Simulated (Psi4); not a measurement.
# CCSD/def2-SVP (core potential) run of SnCl4 (tin tetrachloride)

What is the vertical singlet–triplet gap of SnCl4 (tin tetrachloride) at CCSD/def2-SVP (core potential)? 

The results are computed with Psi4 1.11.

1 further run of the same task is left out (set aside as unsound or not needed).

### 1 The structure to begin with

The species is SnCl4 (5 atoms), meant as a singlet with charge 0. SMILES: `[Cl][Sn]([Cl])([Cl])[Cl]`. Geometry: relaxed at PBE0-D4/def2-TZVP.

Bond lengths: Cl1–Sn2 2.287 Å, Sn2–Cl3 2.287 Å, Sn2–Cl4 2.287 Å, Sn2–Cl5 2.287 Å. Angles: Cl1–Sn2–Cl3 109.5°, Cl1–Sn2–Cl4 109.5°, Cl1–Sn2–Cl5 109.5°, Cl3–Sn2–Cl4 109.5°, Cl3–Sn2–Cl5 109.5°, Cl4–Sn2–Cl5 109.5°.

### 2 A single-point energy at CCSD/def2-SVP (core potential)

cl4sn.xyz reads:

```xyz
5
Cl4Sn
Cl    -1.096620    -0.161700     2.000940
Sn    -0.000010     0.000000    -0.000030
Cl     1.898840    -1.273760     0.066050
Cl    -1.361990    -0.748170    -1.678550
Cl     0.559780     2.183620    -0.388420
```

run.py reads:

```python
import psi4

psi4.set_memory('1600 MB')
psi4.set_num_threads(1)
psi4.core.set_output_file('output.dat', False)

with open('cl4sn.xyz') as f:
    atoms = ''.join(f.readlines()[2:])
geom = psi4.geometry('0 1\n' + atoms + 'symmetry c1\nno_reorient\nno_com')

psi4.set_options({
    'reference': 'rhf',
    'puream': True,
    'e_convergence': 1e-09,
    'd_convergence': 1e-08,
    'scf_type': 'pk',
    'num_frozen_docc': 24,
})

e_tot, wfn = psi4.energy('ccsd/def2-SVP', return_wfn=True)
print('E =', round(e_tot, 9))
```

On the command line:

```bash
$ python run.py
```

output.dat:

```text
[...]
    !!!  WARNING: ECP capability is in beta. Please check occupations closely.  !!!
[...]
  Running in c1 symmetry.
[...]
  Nuclear repulsion =  591.733398551291771
[...]
  Multiplicity = 1
[...]
  Nalpha       = 45
  Nbeta        = 45
[...]
    Number of basis functions: 98
[...]
   @RHF iter   1: -2050.88730932351154   -1.64967e+00   3.11999e-03 ADIIS/DIIS
[...]
   @RHF iter  11: -2050.94866362597350   -8.18545e-12   3.07812e-09 DIIS
[...]
    Orbital Energies [Eh]
    ---------------------
    Doubly Occupied:
       1A   -104.821419     2A   -104.821359     3A   -104.821353
       4A   -104.821350     5A    -10.584060     6A    -10.584053
       7A    -10.584050     8A    -10.584046     9A     -8.058629
      10A     -8.058619    11A     -8.058614    12A     -8.058610
      13A     -8.055692    14A     -8.055691    15A     -8.055686
      16A     -8.055680    17A     -8.055678    18A     -8.055675
      19A     -8.055672    20A     -8.055671    21A     -5.990229
      22A     -4.180926    23A     -4.180925    24A     -4.180925
      25A     -1.454529    26A     -1.454527    27A     -1.454526
      28A     -1.445380    29A     -1.445380    30A     -1.133677
      31A     -1.096116    32A     -1.096107    33A     -1.096103
      34A     -0.688529    35A     -0.557747    36A     -0.557743
[...]
  @RHF Final Energy: -2050.94866362597350
   => Energetics <=
    Nuclear Repulsion Energy =            591.7333985512917707
    One-Electron Energy =               -4095.7915346187696741
    Two-Electron Energy =                1453.1094724415042947
    Total Energy =                      -2050.9486636259734951
[...]
 Multipole Moments:
 ------------------------------------------------------------------------------------
     Multipole            Electronic (a.u.)      Nuclear  (a.u.)        Total (a.u.)
 ------------------------------------------------------------------------------------
 L = 1.  Multiply by 2.5417464519 to convert [e a0] to [Debye]
 Dipole X            :          0.0000335           -0.0000945           -0.0000610
 Dipole Y            :          0.0003208           -0.0003213           -0.0000004
 Dipole Z            :          0.0004233           -0.0006047           -0.0001814
 Magnitude           :                                                    0.0001914
[...]
      * MP2 total energy                      = -2051.571754970194434
[...]
      * CCSD total energy                     = -2051.619346523120839
```

Standard output:

```text
E = -2051.619346523
```

It took 31 s on 1 thread of Intel Xeon 6975P-C (Granite Rapids), shared host; peak memory 0.66 GiB.

### 3 The triplet at the same level

run.py reads:

```python
import psi4

psi4.set_memory(1600000000)
psi4.set_num_threads(1)
psi4.set_output_file('psi4.out', False)

mol = psi4.geometry("""
0 3
Cl    -2.07231146    -0.30556871     3.78122859
Sn    -0.00001890     0.00000000    -0.00005669
Cl     3.58828755    -2.40705755     0.12481641
Cl    -2.57378808    -1.41383639    -3.17199979
Cl     1.05783089     4.12644376    -0.73400742
units au
symmetry c1
""")

psi4.set_options({
    'basis': 'def2-SVP',
    'reference': 'uhf',
    'puream': True,
    'e_convergence': 1e-09,
    'd_convergence': 1e-08,
    'scf_type': 'pk',
    'num_frozen_docc': 24,
    'maxiter': 100,
})

e = psi4.energy("ccsd")
print(f'ccsd energy: {e:.10f} Eh')
for k, v in sorted(psi4.core.scalar_variables().items()):
    print(f'{k:45s} {v:18.10f}')
```

On the command line:

```bash
$ python run.py
```

psi4.out:

```text
[...]
    !!!  WARNING: ECP capability is in beta. Please check occupations closely.  !!!
[...]
  Running in c1 symmetry.
[...]
  Nuclear repulsion =  591.733399093361641
[...]
  Multiplicity = 3
[...]
  Nalpha       = 46
  Nbeta        = 44
[...]
    Number of basis functions: 98
[...]
   @UHF iter   1: -2050.65033522112071   -1.37465e+00   2.69654e-03 DIIS/ADIIS
[...]
   @UHF iter  37: -2050.71379376275445   -4.54747e-13   8.01804e-09 DIIS
[...]
   @S^2 Observed:                2.033798903E+00
[...]
    Orbital Energies [Eh]
    ---------------------
    Alpha Occupied:
       1A   -104.873434     2A   -104.873370     3A   -104.772487
       4A   -104.772455     5A    -10.638335     6A    -10.638279
       7A    -10.536863     8A    -10.536860     9A     -8.123682
      10A     -8.123624    11A     -8.109160    12A     -8.109104
      13A     -8.105711    14A     -8.105656    15A     -8.013978
      16A     -8.013973    17A     -8.008038    18A     -8.008027
      19A     -8.007935    20A     -8.007931    21A     -5.929864
      22A     -4.118806    23A     -4.114630    24A     -4.112904
      25A     -1.397882    26A     -1.395059    27A     -1.388811
      28A     -1.383968    29A     -1.381333    30A     -1.191089
      31A     -1.173173    32A     -1.081021    33A     -1.064500
      34A     -0.719689    35A     -0.613207    36A     -0.599403
[...]
  @UHF Final Energy: -2050.71379376275445
   => Energetics <=
    Nuclear Repulsion Energy =            591.7333990933616406
    One-Electron Energy =               -4096.8932051095844145
    Two-Electron Energy =                1454.4460122534683251
    Total Energy =                      -2050.7137937627544488
  UHF NO Occupations:
  HONO-2 :   44  A 1.9886715
  HONO-1 :   45  A 1.0000000
[...]
 Multipole Moments:
 ------------------------------------------------------------------------------------
     Multipole            Electronic (a.u.)      Nuclear  (a.u.)        Total (a.u.)
 ------------------------------------------------------------------------------------
 L = 1.  Multiply by 2.5417464519 to convert [e a0] to [Debye]
 Dipole X            :         -1.0608626            0.0004616           -1.0604010
 Dipole Y            :         -0.3923738           -0.0000923           -0.3924660
 Dipole Z            :          0.1371704            0.0012923            0.1384627
 Magnitude           :                                                    1.1391452
[...]
      * MP2 total energy                      = -2051.341146522734107
[...]
      * CCSD total energy                     = -2051.393059567365981
```

On the terminal:

```text
ccsd energy: -2051.3930595674 Eh
CC D1 DIAGNOSTIC                                    0.0000000000
CC D2 DIAGNOSTIC                                    0.0000000000
CC NEW D1 DIAGNOSTIC                                0.0000000000
CC T1 DIAGNOSTIC                                    0.0317777633
CCSD CORRELATION ENERGY                            -0.6792658046
CCSD DOUBLES ENERGY                                -0.6792658046
CCSD ITERATIONS                                    33.0000000000
CCSD OPPOSITE-SPIN CORRELATION ENERGY              -0.5083261124
CCSD SAME-SPIN CORRELATION ENERGY                  -0.1709396922
CCSD SINGLES ENERGY                                 0.0000000000
CCSD TOTAL ENERGY                               -2051.3930595674
CURRENT CORRELATION ENERGY                         -0.6792658046
CURRENT ENERGY                                  -2051.3930595674
CURRENT REFERENCE ENERGY                        -2050.7137937628
DD SOLVATION ENERGY                                 0.0000000000
HF KINETIC ENERGY                                1921.0677450425
HF POTENTIAL ENERGY                             -3971.7815388053
HF TOTAL ENERGY                                 -2050.7137937628
HF VIRIAL RATIO                                     2.0674864533
MP2 CORRELATION ENERGY                             -0.6273527600
MP2 DOUBLES ENERGY                                 -0.6273527600
MP2 OPPOSITE-SPIN CORRELATION ENERGY               -0.4503417289
MP2 SAME-SPIN CORRELATION ENERGY                   -0.1770110310
MP2 SINGLES ENERGY                                 -0.0000000000
MP2 TOTAL ENERGY                                -2051.3411465227
NUCLEAR REPULSION ENERGY                          591.7333990934
ONE-ELECTRON ENERGY                             -4096.8932051096
PCM POLARIZATION ENERGY                             0.0000000000
PE ENERGY                                           0.0000000000
SCF ITERATION ENERGY                            -2050.7137937628
SCF ITERATIONS                                     37.0000000000
SCF TOTAL ENERGY                                -2050.7137937628
TWO-ELECTRON ENERGY                              1454.4460122535
```

It took 2 min on 1 thread of Intel Xeon 6975P-C (Granite Rapids), shared host; peak memory 0.67 GiB.

### 4 Outcome

At CCSD/def2-SVP (core potential), 24 core orbitals frozen:

| quantity | value |
| --- | --- |
| singlet: total energy | -2051.61935 Eh |
| singlet: HOMO energy (Hartree–Fock orbitals) | -13.10 eV |
| singlet: LUMO energy (Hartree–Fock orbitals) | 0.82 eV |
| singlet: HOMO–LUMO gap (Hartree–Fock orbitals) | 13.91 eV |
| singlet: correlation energy (24 core orbitals frozen) | -670.7 mEh |
| singlet: T1 diagnostic | 0.008 |
| triplet: total energy | -2051.39306 Eh |
| triplet: HOMO energy (Hartree–Fock orbitals) (highest over α and β) | -6.39 eV |
| triplet: LUMO energy (Hartree–Fock orbitals) (lowest over α and β) | -5.06 eV |
| triplet: correlation energy (24 core orbitals frozen) | -679.3 mEh |
| triplet: ⟨S²⟩ of the reference determinant | 2.034 |
| triplet: T1 diagnostic | 0.032 |
| vertical energy of the triplet above the singlet | 6.158 eV |

At this shape the triplet lies 6.16 eV (594 kJ/mol) above the singlet.
